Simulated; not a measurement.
This script for vertical energies of changing the electron count of C2H6BFS, SMILES FCCBS with the program through its Python package holds a mistake.

Script `ip_c2h6bfs.py`:
```python
"""Vertical ionisation energy of C2H6BFS."""

import logging
import sys

import dft

logging.basicConfig(stream=sys.stdout, format="%(name)s: %(message)s")
log = logging.getLogger("c2h6bfs")
log.setLevel(logging.INFO)


def energy(molecule, charge=0, unpaired=0):
    calc = (
        molecule.calculation()
        .basis(gaussian="cc-pVDZ")  # the orbital basis, by name
        .correlation("MP2")
    )
    if charge:
        calc = calc.charge(charge)
    if unpaired:
        calc = calc.spin("collinear", total=unpaired)
    return calc.report["free_energy_ev"]

mol = (
    dft.Crystal.molecule()
    .atom("F", (-1.2642, 1.3551, 0.0038))
    .atom("C", (-0.3454, 1.0125, 0.8999))
    .atom("C", (0.0469, -0.4285, 0.637))
    .atom("B", (0.8386, -0.5873, -0.7828))
    .atom("S", (0.0033, -1.7404, -2.0901))
    .atom("H", (0.532, 1.7135, 0.8191))
    .atom("H", (-0.7329, 1.1053, 1.9296))
    .atom("H", (-0.7718, -1.0741, 0.7104))
    .atom("H", (0.8115, -0.7242, 1.4717))
    .atom("H", (1.7516, 0.0031, -1.0125))
    .atom("H", (-0.8042, -0.692, -2.5654))
)

# delta-SCF style differences, no relaxation
parent = energy(mol, 0, 0)
cation = energy(mol, 1, 1)
log.info(f"E(N)   = {parent:.5f} eV")
log.info(f"E(N-1) = {cation:.5f} eV  (1 unpaired)")
log.info(f"vertical ionisation energy {cation - parent:.3f} eV")
```

```console
$ python ip_c2h6bfs.py
Traceback (most recent call last):
  File "ip_c2h6bfs.py", line 41, in <module>
    parent = energy(mol, 0, 0)
  File "ip_c2h6bfs.py", line 23, in energy
    return calc.report["free_energy_ev"]
           ^^^^^^^^^^^
AttributeError: 'Calculation' object has no attribute 'report'
```

Why does it end like this?

The fault: the calculation is never run. The change:

```diff
--- before
+++ after
@@ -22,3 +22,3 @@
         calc = calc.spin("collinear", total=unpaired)
-    return calc.report["free_energy_ev"]
+    return calc.run(threads=1).report["free_energy_ev"]
```

The mended script runs so:

```console
$ python ip_c2h6bfs.py
c2h6bfs: E(N)   = -16369.21030 eV
c2h6bfs: E(N-1) = -16360.20769 eV  (1 unpaired)
c2h6bfs: vertical ionisation energy 9.003 eV
```

Notes:
- Total energies depend on the basis set; only differences at equal settings carry meaning.
- The geometry is a force-field or estimated start, not a minimum of this method, and the basis set is short of its limit. All parts are taken at fixed geometry, without zero-point energy. At an unrelaxed start these energies can be a whole eV from those at the minimum, and a small affinity can change sign.
- It ran for 5.4 s on 1 thread of Intel(R) Xeon(R) Processor @ 2.30GHz, with other jobs on the host, peak memory 0.32 GiB.
